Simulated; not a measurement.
# SrBr3: one candidate structure, part 3 of 3

Where does SrBr3 go from the start given, AlF3 type (R-3c, No. 167)?

DFT PBE, scalar-relativistic, plane waves, PAW. Earlier steps stand in the parts before.

### Step 4. Full relaxation

input.yaml

```yaml
crystal:
  lattice:
    - [4.2798422858, 2.4709680958, 3.5376561997]
    - [-4.2798422858, 2.4709680958, 3.5376561997]
    - [0.0, -4.9419361916, 3.5376561997]
  atoms:
    - { symbol: Sr, position: [0.5, 0.5, 0.5] }
    - { symbol: Sr, position: [0.0, 0.0, 0.0] }
    - { symbol: Br, position: [0.00052678, 0.49947322, 0.75] }
    - { symbol: Br, position: [0.75, 0.00052678, 0.49947322] }
    - { symbol: Br, position: [0.49947322, 0.75, 0.00052678] }
    - { symbol: Br, position: [0.99947322, 0.50052678, 0.25] }
    - { symbol: Br, position: [0.25, 0.99947322, 0.50052678] }
    - { symbol: Br, position: [0.50052678, 0.25, 0.99947322] }
basis:
  ecutwfc: 420
kpoints:
  mp_grid: { grid: [6, 6, 6] }
hamiltonian:
  xc: pbe
scf:
  occupations: { method: gaussian, width: 0.1 }
output:
  forces: true
  stress: true
  eigenvalues: true
relax:
  adjacent_minimum: "off"
  f_tol: 0.01
  max_steps: 80
  cell: { stress_tol: 0.05 }
```

The run is started by

```sh
dft run input.yaml --threads 1 --pin off --max-ram 2560MiB --backend cpu --events-out ev --progress --plain --runs-dir out
```

Log:

```text
Warning: RAYON_NUM_THREADS=1 ignored (pool sized by the plan → 1); use --threads N
Engine: dft, aarch64-unknown-linux-gnu
Pseudopotentials: kind: paw
Pseudopotential: Sr, paw, valence charge 10, recommended cutoff 420 eV (normal), Sr.paw
Pseudopotential: Br, paw, valence charge 7, recommended cutoff 420 eV (normal), Br.paw
Functional definition: PBE
  parameter kappa = 0.804
  parameter beta = 0.06672455060314922
  exchange = pbe_x(kappa = kappa, mu = beta*pi^2/3)
  correlation = pbe_c(beta = beta)
Crystal: 8 atoms, lattice volume = 224.472 Å³
Basis set: ecut = 420 eV, 4397 PW (Γ), exchange–correlation on 90×90×90 points (8 copies of the dense FFT grid, shifted against one another)
Bands: 39, of which v1, the nominal top of the filled ones, is band 31 counted from 1 (30 counted from 0)
Symmetry: 12 space group operations
Space group: R-3c (ITA 167), of the structure as read, at distance tolerance 6.1e-5 Å
k-points: 32 of 216
Non-local potential: Sr, projectors of the file, l = 0: 3, l = 1: 2, l = 2: 2
Non-local potential: Br, projectors of the file, l = 0: 2, l = 1: 2, l = 2: 2
PAW form: soft (Blöchl's): semilocal exchange-correlation on the pseudo side does not see the compensation charge
PAW one-centre angular grid: Sr, 110 points (default); XC on 64 Gauss nodes
PAW one-centre angular grid: Br, 110 points (default); XC on 64 Gauss nodes
Initial density: superposition of atomic densities (neutral atoms: chi_scale 0, normalization atom), corrected by the library's trained network
Initial wavefunctions: pseudopotential atomic-orbital guess
Functional: x = pbe(κ = 0.804, μ = 0.2195149727645171), c = pbe(β = 0.06672455060314922)
SCF iter   1: F=—  HF=-23799.054476 eV  |F-HF|=—  |Δ(HF+E_count)|=         —  Δρ=3.49e-3  dr2=2.63e-2  ethr=1.77e-3  ⟨swp⟩=11.6  Hψ=7770  notcnv=0  defer=25
preconditioner: auto → Kerker (q_TF=auto, 2.202 Å⁻¹)  [metal: Δε(μ)=0.001 eV  Ē_g=12.320 eV  σ=0.100 eV  W_gap=0.01  n_scr=32 (ndim 8)  ℏωp=18.9 eV  f_vac=0.000  D(μ)=10.88/eV (n_scr^D=92)]
SCF iter   2: F=—  HF=-23799.051551 eV  |F-HF|=—  |Δ(HF+E_count)|=   2.93e-3  Δρ=1.97e-3  dr2=9.88e-3  ethr=4.24e-5  ⟨swp⟩=2.3  Hψ=2256  notcnv=0  defer=33
SCF iter   3: F=—  HF=-23799.047972 eV  |F-HF|=—  |Δ(HF+E_count)|=   3.58e-3  Δρ=2.92e-4  dr2=3.77e-4  ethr=1.59e-5  ⟨swp⟩=2.1  Hψ=1926  notcnv=0  defer=33
SCF iter   4: F=—  HF=-23799.047875 eV  |F-HF|=—  |Δ(HF+E_count)|=   9.71e-5  Δρ=7.86e-5  dr2=2.26e-5  ethr=6.08e-7  ⟨swp⟩=2.3  Hψ=1964  notcnv=0  defer=33
SCF iter   5: F=—  HF=-23799.047790 eV  |F-HF|=—  |Δ(HF+E_count)|=   8.55e-5  Δρ=2.33e-5  dr2=1.80e-6  ethr=3.65e-8  ⟨swp⟩=2.7  Hψ=2065  notcnv=0  defer=33
SCF iter   6: F=—  HF=-23799.047791 eV  |F-HF|=—  |Δ(HF+E_count)|=   9.74e-7  Δρ=5.87e-6  dr2=1.15e-7  ethr=2.91e-9  ⟨swp⟩=2.0  Hψ=2076  notcnv=0  defer=33
SCF iter   7: F=-23799.047791 eV  HF=-23799.047791 eV  |F-HF|=2.44e-9  |Δ(HF+E_count)|=   6.77e-8  Δρ=1.16e-6  dr2=3.42e-9  ethr=1.61e-10  ⟨swp⟩=13.0  Hψ=6820  notcnv=0
SCF 1 converged in 7 iterations: F = -23799.047791 eV  dr2 = 3.42e-9
relax step   1: F+E_penalty+E_count = -23799.04779094 eV  Δ(F+E_penalty+E_count) = +0.000e0 eV  max|allowed force component| = 5.901e-3 eV/Å  Δτ_max = 0.0000 Å  P = +0.730 GPa  Ω = 224.472 Å³  (7 SCF iters, dr2 threshold 1.00e-7 eV, accepted)
Crystal: 8 atoms, lattice volume = 229.047 Å³
Basis set: ecut = 420 eV, 4457 PW (Γ), exchange–correlation on 90×90×90 points (8 copies of the dense FFT grid, shifted against one another)
Initial density: handed on by an earlier stage of this run
Initial wavefunctions: those handed on with the density
iter 1 solved again at ethr=8.64e-6 eV; its pass at ethr=3.10e-3 eV (dr2=5.36e-3 eV) is discarded
SCF iter   1: F=—  HF=-23799.061504 eV  |F-HF|=—  |Δ(HF+E_count)|=         —  Δρ=7.71e-4  dr2=4.88e-3  ethr=8.64e-6  ⟨swp⟩=2.2  Hψ=7133  notcnv=0
preconditioner: auto → Kerker (q_TF=auto, 2.194 Å⁻¹)  [metal: Δε(μ)=0.001 eV  Ē_g=12.234 eV  σ=0.100 eV  W_gap=0.00  n_scr=32 (ndim 8)  ℏωp=18.7 eV  f_vac=0.000  D(μ)=10.90/eV (n_scr^D=92)]
SCF iter   2: F=—  HF=-23799.060468 eV  |F-HF|=—  |Δ(HF+E_count)|=   1.04e-3  Δρ=5.51e-4  dr2=2.68e-3  ethr=7.87e-6  ⟨swp⟩=1.0  Hψ=1248  notcnv=0
SCF iter   3: F=—  HF=-23799.059347 eV  |F-HF|=—  |Δ(HF+E_count)|=   1.12e-3  Δρ=1.99e-4  dr2=2.43e-4  ethr=4.32e-6  ⟨swp⟩=2.4  Hψ=2036  notcnv=0
SCF iter   4: F=—  HF=-23799.059192 eV  |F-HF|=—  |Δ(HF+E_count)|=   1.55e-4  Δρ=5.18e-5  dr2=9.11e-6  ethr=3.92e-7  ⟨swp⟩=2.2  Hψ=2064  notcnv=0
iter 5 did not close the SCF: its close was put off for the readings that it lacked (scf_convergence_deferred on its scf_iter line)
SCF iter   5: F=-23799.059191 eV  HF=-23799.059190 eV  |F-HF|=3.83e-7  |Δ(HF+E_count)|=   1.62e-6  Δρ=1.13e-5  dr2=2.64e-7  ethr=1.47e-8  ⟨swp⟩=3.0  Hψ=2316  notcnv=0
SCF iter   6: F=-23799.059191 eV  HF=-23799.059191 eV  |F-HF|=1.64e-8  |Δ(HF+E_count)|=   4.38e-7  Δρ=2.49e-6  dr2=1.40e-8  ethr=4.26e-10  ⟨swp⟩=8.2  Hψ=6775  notcnv=0
SCF 2 converged in 6 iterations: F = -23799.059191 eV  dr2 = 1.40e-8
relax step   2: F+E_penalty+E_count = -23799.05919059 eV  Δ(F+E_penalty+E_count) = -1.140e-2 eV  max|allowed force component| = 7.639e-3 eV/Å  Δτ_max = 0.0030 Å  P = +0.054 GPa  Ω = 229.047 Å³  energy of the carried Pulay correction = -2.807e-4 eV  (6 SCF iters, dr2 threshold 8.00e-7 eV, accepted)
Crystal: 8 atoms, lattice volume = 229.467 Å³
Basis set: ecut = 420 eV, 4469 PW (Γ), exchange–correlation on 90×90×90 points (8 copies of the dense FFT grid, shifted against one another)
iter 1 solved again at ethr=1.33e-7 eV; its pass at ethr=3.10e-3 eV (dr2=8.27e-5 eV) is discarded
SCF iter   1: F=—  HF=-23799.059570 eV  |F-HF|=—  |Δ(HF+E_count)|=         —  Δρ=1.33e-4  dr2=7.52e-5  ethr=1.33e-7  ⟨swp⟩=3.0  Hψ=6944  notcnv=0
preconditioner: auto → Kerker (q_TF=auto, 2.194 Å⁻¹)  [metal: Δε(μ)=0.001 eV  Ē_g=12.209 eV  σ=0.100 eV  W_gap=0.00  n_scr=32 (ndim 8)  ℏωp=18.7 eV  f_vac=0.000  D(μ)=10.90/eV (n_scr^D=92)]
SCF iter   2: F=—  HF=-23799.059557 eV  |F-HF|=—  |Δ(HF+E_count)|=   1.32e-5  Δρ=8.77e-5  dr2=3.97e-5  ethr=1.21e-7  ⟨swp⟩=1.0  Hψ=1248  notcnv=0
SCF iter   3: F=—  HF=-23799.059554 eV  |F-HF|=—  |Δ(HF+E_count)|=   2.67e-6  Δρ=2.27e-5  dr2=2.06e-6  ethr=6.40e-8  ⟨swp⟩=2.7  Hψ=2315  notcnv=0
SCF iter   4: F=—  HF=-23799.059458 eV  |F-HF|=—  |Δ(HF+E_count)|=   9.57e-5  Δρ=5.22e-6  dr2=1.19e-7  ethr=3.32e-9  ⟨swp⟩=2.3  Hψ=2081  notcnv=0
iter 5 did not close the SCF: its close was put off for the readings that it lacked (scf_convergence_deferred on its scf_iter line)
SCF iter   5: F=-23799.059458 eV  HF=-23799.059458 eV  |F-HF|=7.32e-9  |Δ(HF+E_count)|=  8.37e-11  Δρ=1.80e-6  dr2=1.03e-8  ethr=1.92e-10  ⟨swp⟩=2.4  Hψ=2210  notcnv=0
SCF iter   6: F=-23799.059458 eV  HF=-23799.059458 eV  |F-HF|=3.09e-10  |Δ(HF+E_count)|=   8.80e-9  Δρ=4.10e-7  dr2=4.72e-10  ethr=1.66e-11  ⟨swp⟩=6.2  Hψ=5987  notcnv=0
SCF 3 converged in 6 iterations: F = -23799.059458 eV  dr2 = 4.72e-10
relax step   3: F+E_penalty+E_count = -23799.05945819 eV  Δ(F+E_penalty+E_count) = -2.676e-4 eV  max|allowed force component| = 3.333e-3 eV/Å  Δτ_max = 0.0026 Å  P = -0.006 GPa  Ω = 229.467 Å³  energy of the carried Pulay correction = -3.063e-4 eV  (6 SCF iters, dr2 threshold 1.79e-8 eV, accepted)
Crystal: 8 atoms, lattice volume = 229.409 Å³
iter 1 solved again at ethr=4.90e-7 eV; its pass at ethr=3.10e-3 eV (dr2=3.04e-4 eV) is discarded
SCF iter   1: F=—  HF=-23799.059866 eV  |F-HF|=—  |Δ(HF+E_count)|=         —  Δρ=2.63e-4  dr2=2.19e-4  ethr=4.90e-7  ⟨swp⟩=3.0  Hψ=7167  notcnv=0
preconditioner: auto → Kerker (q_TF=auto, 2.194 Å⁻¹)  [metal: Δε(μ)=0.000 eV  Ē_g=12.215 eV  σ=0.100 eV  W_gap=0.00  n_scr=32 (ndim 8)  ℏωp=18.7 eV  f_vac=0.000  D(μ)=10.90/eV (n_scr^D=92)]
SCF iter   2: F=—  HF=-23799.059853 eV  |F-HF|=—  |Δ(HF+E_count)|=   1.35e-5  Δρ=1.71e-4  dr2=1.10e-4  ethr=3.54e-7  ⟨swp⟩=1.0  Hψ=1248  notcnv=0
SCF iter   3: F=—  HF=-23799.059833 eV  |F-HF|=—  |Δ(HF+E_count)|=   2.01e-5  Δρ=3.55e-5  dr2=3.19e-6  ethr=1.77e-7  ⟨swp⟩=2.6  Hψ=2268  notcnv=0
SCF iter   4: F=—  HF=-23799.059744 eV  |F-HF|=—  |Δ(HF+E_count)|=   8.84e-5  Δρ=8.08e-6  dr2=3.07e-7  ethr=5.15e-9  ⟨swp⟩=2.1  Hψ=1894  notcnv=0
SCF iter   5: F=—  HF=-23799.059744 eV  |F-HF|=—  |Δ(HF+E_count)|=   2.14e-8  Δρ=3.11e-6  dr2=3.89e-8  ethr=4.95e-10  ⟨swp⟩=2.1  Hψ=1770  notcnv=0
SCF iter   6: F=-23799.059744 eV  HF=-23799.059744 eV  |F-HF|=1.19e-9  |Δ(HF+E_count)|=   2.33e-8  Δρ=6.43e-7  dr2=9.94e-10  ethr=1.43e-11  ⟨swp⟩=9.6  Hψ=6388  notcnv=0
SCF 4 converged in 6 iterations: F = -23799.059744 eV  dr2 = 9.94e-10
relax step   4: F+E_penalty+E_count = -23799.05974428 eV  Δ(F+E_penalty+E_count) = -2.861e-4 eV  max|allowed force component| = 5.193e-4 eV/Å  Δτ_max = 0.0043 Å  P = +0.000 GPa  Ω = 229.409 Å³  energy of the carried Pulay correction = -3.030e-4 eV  (6 SCF iters, dr2 threshold 8.87e-9 eV, accepted)
Initial wavefunctions: pseudopotential atomic-orbital guess (no wavefunctions were taken with the density)
iter 1 solved again at ethr=5.08e-8 eV; its pass at ethr=3.10e-3 eV (dr2=3.15e-5 eV) is discarded
SCF iter   1: F=—  HF=-23799.060100 eV  |F-HF|=—  |Δ(HF+E_count)|=         —  Δρ=1.13e-5  dr2=4.19e-8  ethr=5.08e-8  ⟨swp⟩=5.7  Hψ=12571  notcnv=0
preconditioner: auto → Kerker (q_TF=auto, 2.194 Å⁻¹)  [metal: Δε(μ)=0.000 eV  Ē_g=12.216 eV  σ=0.100 eV  W_gap=0.00  n_scr=32 (ndim 8)  ℏωp=18.7 eV  f_vac=0.000  D(μ)=10.90/eV (n_scr^D=92)]
SCF iter   2: F=—  HF=-23799.060021 eV  |F-HF|=—  |Δ(HF+E_count)|=   7.89e-5  Δρ=6.07e-6  dr2=1.21e-8  ethr=6.76e-11  ⟨swp⟩=2.5  Hψ=2492  notcnv=0
SCF iter   3: F=—  HF=-23799.060021 eV  |F-HF|=—  |Δ(HF+E_count)|=   7.21e-8  Δρ=2.84e-7  dr2=1.13e-10  ethr=1.96e-11  ⟨swp⟩=2.0  Hψ=2037  notcnv=0
iter 4 did not close the SCF: its close was put off for the readings that it lacked (scf_convergence_deferred on its scf_iter line)
SCF iter   4: F=-23799.060021 eV  HF=-23799.060021 eV  |F-HF|=1.09e-11  |Δ(HF+E_count)|=  8.37e-11  Δρ=7.33e-8  dr2=1.07e-11  ethr=1.00e-12  ⟨swp⟩=1.8  Hψ=1960  notcnv=0
iter 5 did not close the SCF: its close was put off for the readings that it lacked (scf_convergence_deferred on its scf_iter line)
SCF iter   5: F=-23799.060021 eV  HF=-23799.060021 eV  |F-HF|=3.64e-12  |Δ(HF+E_count)|=  1.09e-11  Δρ=2.58e-8  dr2=2.30e-12  ethr=1.00e-12  ⟨swp⟩=1.0  Hψ=1248  notcnv=0
iter 6 did not close the SCF: its close was put off for the readings that it lacked (scf_convergence_deferred on its scf_iter line)
SCF iter   6: F=-23799.060021 eV  HF=-23799.060021 eV  |F-HF|=1.09e-11  |Δ(HF+E_count)|=  3.64e-12  Δρ=4.55e-9  dr2=8.57e-14  ethr=1.00e-12  ⟨swp⟩=1.0  Hψ=1248  notcnv=0
iter 7 did not close the SCF: its close was put off for the readings that it lacked (scf_convergence_deferred on its scf_iter line)
SCF iter   7: F=-23799.060021 eV  HF=-23799.060021 eV  |F-HF|=1.46e-11  |Δ(HF+E_count)|=  3.64e-12  Δρ=1.71e-9  dr2=1.31e-14  ethr=1.00e-12  ⟨swp⟩=1.0  Hψ=1248  notcnv=0
SCF iter   8: F=-23799.060021 eV  HF=-23799.060021 eV  |F-HF|=3.64e-12  |Δ(HF+E_count)|=  1.09e-11  Δρ=5.67e-10  dr2=1.01e-15  ethr=1.00e-12  ⟨swp⟩=4.7  Hψ=3698  notcnv=0
SCF 5 converged in 8 iterations: F = -23799.060021 eV  dr2 = 1.01e-15
relax step   5: F+E_penalty+E_count = -23799.06002145 eV  Δ(F+E_penalty+E_count) = -2.772e-4 eV  max|allowed force component| = 5.195e-4 eV/Å  Δτ_max = 0.0000 Å  P = -0.001 GPa  Ω = 229.409 Å³  stress off target by 7.21e-3 GPa  SCF on the basis re-selected at this cell (its energy is not comparable with the rows above)  (8 SCF iters)
basis re-selected at this cell: Δ(F+E_penalty+E_count) = -2.772e-4 eV, ΔP = -0.002 GPa vs the last step (what re-selecting the basis moved, of the pressure what is left beyond the Pulay correction that the steps carried, after the strain that the cell walked since its last selection, with what the two solves' SCF thresholds leave and, on support functions, any second-order correction that the steps lacked; it is no measure of the basis error at this ecutwfc). This SCF's stress stands 7.21e-3 GPa from its target on what of the cell is left free (relax.cell.stress_tol is 5.00e-2 GPa) and its largest allowed force component is 5.20e-4 eV/Å (relax.f_tol is 1.00e-2 eV/Å): within both
SCF converged after 8 iterations
Free energy (F): -23799.060021 eV
Harris-Foulkes:  -23799.060021 eV  (|F-HF|=3.64e-12)
Internal energy: -23799.005499 eV  (E = F + TS)
E sigma→0 (E₀):  -23799.032760 eV
Entropy (-TS):   -0.054522 eV (-6.815 meV/atom)
Fermi energy:    5.568101 eV
--- Per-component energies (eV) ---
  E_band       = -259.546060
  E_kinetic    = 1284.817087
  E_local      = -2333.398964  (includes V_loc(G=0)·N_el)
  E_nonlocal   = 824.837916
  E_hartree    = 529.276438
  E_xc         = -1931.186781
  E_vxc        = -942.638297  (∫ρ·V_xc dr)
  E_paw        = -18869.814996  (= ΣΔE_a)
  E_vpaw       = -151.716674  (= ΣTr[D̂ρ^β])
  E_aug_tail   = -0.000002  (compensation charges beyond the density's cutoff)
  E_ewald      = -3303.536197
  E_smearing   = -0.054522  (= −TS)
  E_closure    = 0.000000  (closes the sum)
  Σ components = -23799.060021   (vs F -23799.060021, Δ=0.00e0)
--- Forces (eV/Å), atoms counted from 1 ---
  atom   1  Sr     0.00000000    -0.00000000     0.00000000
  atom   2  Sr    -0.00000000     0.00000000    -0.00000000
  atom   3  Br    -0.00051953     0.00000000    -0.00000000
  atom   4  Br     0.00025976    -0.00044992    -0.00000000
  atom   5  Br     0.00025976     0.00044992     0.00000000
  atom   6  Br     0.00051953    -0.00000000     0.00000000
  atom   7  Br    -0.00025976     0.00044992     0.00000000
  atom   8  Br    -0.00025976    -0.00044992    -0.00000000
  max |Σ_I F_I| component: 6.36e-18 eV/Å
--- Stress (GPa, compression-positive) ---
        0.001363       0.000000      -0.000000
        0.000000       0.001363      -0.000000
       -0.000000      -0.000000      -0.007210
  P = ⅓ Tr σ = -0.0015 GPa (-0.015 kbar)
--- Band table (eV; the first three rows and the last of 32) ---
  k-point 0: bands = ["-29.6669", "-29.6659", "-11.6404", "-11.6404", "-11.6403", "-11.6139", "-11.6136", "-11.6136", "-9.6149", "-9.0242", "-9.0242", "-8.1984", "-8.1984", "-8.1977", "0.8933", "0.8933", "1.4388", "1.7740", "1.7741", "1.7741", "2.9918", "2.9918", "2.9940", "3.7569", "3.7581", "3.7581", "3.9614", "3.9659", "3.9659", "6.0908", "6.0911", "6.0911", "8.8488", "10.2750", "10.2750", "10.3985", "11.3100", "11.3100", "11.3256"]
  k-point 1: bands = ["-29.6669", "-29.6660", "-11.6470", "-11.6379", "-11.6379", "-11.6250", "-11.6149", "-11.6148", "-9.5581", "-9.0430", "-8.9830", "-8.2747", "-8.2020", "-8.2016", "0.9157", "0.9573", "1.4902", "1.7375", "1.7377", "1.9970", "3.0118", "3.0124", "3.0478", "3.5203", "3.8689", "3.8694", "3.8864", "3.9317", "3.9346", "5.5585", "6.0816", "6.0818", "9.2010", "10.0526", "10.3673", "10.5508", "10.8889", "10.8904", "11.1496"]
  k-point 2: bands = ["-29.6666", "-29.6661", "-11.6593", "-11.6478", "-11.6320", "-11.6320", "-11.6183", "-11.6181", "-9.4123", "-9.1103", "-8.8655", "-8.4651", "-8.2092", "-8.2090", "0.9450", "0.9515", "1.6721", "1.6722", "2.1056", "2.3302", "3.0514", "3.0578", "3.0579", "3.2043", "3.6853", "3.8521", "3.8536", "4.1075", "4.1080", "4.4009", "6.0627", "6.0628", "9.8230", "9.8425", "10.2491", "10.2503", "10.4527", "10.6935", "11.0572"]
  k-point 31: bands = ["-29.6663", "-29.6663", "-11.6507", "-11.6507", "-11.6506", "-11.6506", "-11.6506", "-11.6506", "-8.7210", "-8.7210", "-8.7206", "-8.7206", "-8.7206", "-8.7206", "1.4959", "1.4959", "2.6808", "2.6808", "2.6811", "2.6811", "2.6811", "2.6811", "3.6417", "3.6417", "3.6417", "3.6417", "3.7164", "3.7164", "3.7164", "3.7164", "3.7184", "3.7184", "10.3102", "10.3102", "10.3102", "10.3102", "10.3104", "10.3104", "10.9896"]
--- Relaxed structure (4 steps of the walk, 4 accepted, 1 SCFs on fresh bases) ---
  F+E_penalty+E_count = -23799.06002145 eV   max|allowed force component| = 5.195e-4 eV/Å   (the final SCF, on the basis selected at the relaxed cell)
  cell:  # Å, volume = 229.4085 Å³
    - [4.32766681861489, 2.4985796026903184, 3.535992299296798]
    - [-4.32766681861489, 2.4985796026903184, 3.535992299296798]
    - [3.2294554405623275e-33, -4.997159205380637, 3.5359922992967974]
  atoms:
    - { symbol: Sr, position: [0.49999999999999994, 0.49999999999999994, 0.49999999999999994] }
    - { symbol: Sr, position: [9.989658931467224e-21, -2.6767210433490104e-21, -7.312937888118218e-21] }
    - { symbol: Br, position: [7.231286897296796e-5, 0.499927687131027, 0.75] }
    - { symbol: Br, position: [0.75, 7.231286897302347e-5, 0.499927687131027] }
    - { symbol: Br, position: [0.499927687131027, 0.75, 7.231286897307898e-5] }
    - { symbol: Br, position: [0.9999276871310271, 0.500072312868973, 0.25] }
    - { symbol: Br, position: [0.24999999999999994, 0.999927687131027, 0.5000723128689729] }
    - { symbol: Br, position: [0.5000723128689729, 0.25, 0.999927687131027] }
```

Run time: 85 s. Hardware: 1 thread of Arm Neoverse V2, shared host; peak memory 0.54 GiB.

The steps of the relaxation:

```
step  E - E(step 1) (eV/cell)  largest force component (eV/Å)  pressure (GPa)  volume (Å³)
   1                   0.0000                          0.0059            0.73       224.47
   2                  -0.0114                          0.0076            0.05       229.05
   3                  -0.0117                          0.0033           -0.01       229.47
   4                  -0.0120                          0.0005            0.00       229.41
   5                  -0.0122                          0.0005            0.00       229.41
```

Step 1 is the start. Step 5 repeats the geometry before it on a plane-wave basis chosen anew for that cell, so its energy need not be comparable with the rows above.

Lengths and angles in the start's conventional setting:

|  | before | after | change |
| --- | --- | --- | --- |
| a (Å) | 8.560 | 8.655 | +1.1 % |
| b (Å) | 8.560 | 8.655 | +1.1 % |
| c (Å) | 10.613 | 10.608 | 0.0 % |
| volume (Å³/atom) | 28.06 | 28.68 | +2.2 % |
| shortest distance (Å) | 3.039 | 3.061 | +0.7 % |
| space group (0.01 Å) | R-3c | Pm-3n | changed |

The run keeps the 12 symmetry operations of the start, so it could not have lowered the symmetry.

### Step 5. Results

The summary covers parts 1 to 3. Changes of volume or cell count from the first structure of part 1.

Formation energies count from the elements, computed with the same settings in runs not shown here.

```
                          quantity                                                                      value
                              cell  a = 6.122 Å, b = 6.122 Å, c = 6.122 Å, α = 90.00°, β = 90.00°, γ = 90.00°
                       space group                                                            Pm-3n (No. 223)
                            volume                                                              28.68 Å³/atom
                   gap on the mesh                                                               none (metal)
formation energy from the elements                                                             -1.438 eV/atom
```

In words: The structure ended in another space group than at the start: R-3c to Pm-3n. With -1.44 eV/atom it lies under the elements, which doesn't yet make it stable against other compounds of them. Spin polarisation is off in the runs that give these values; a magnetic solution could lie lower.
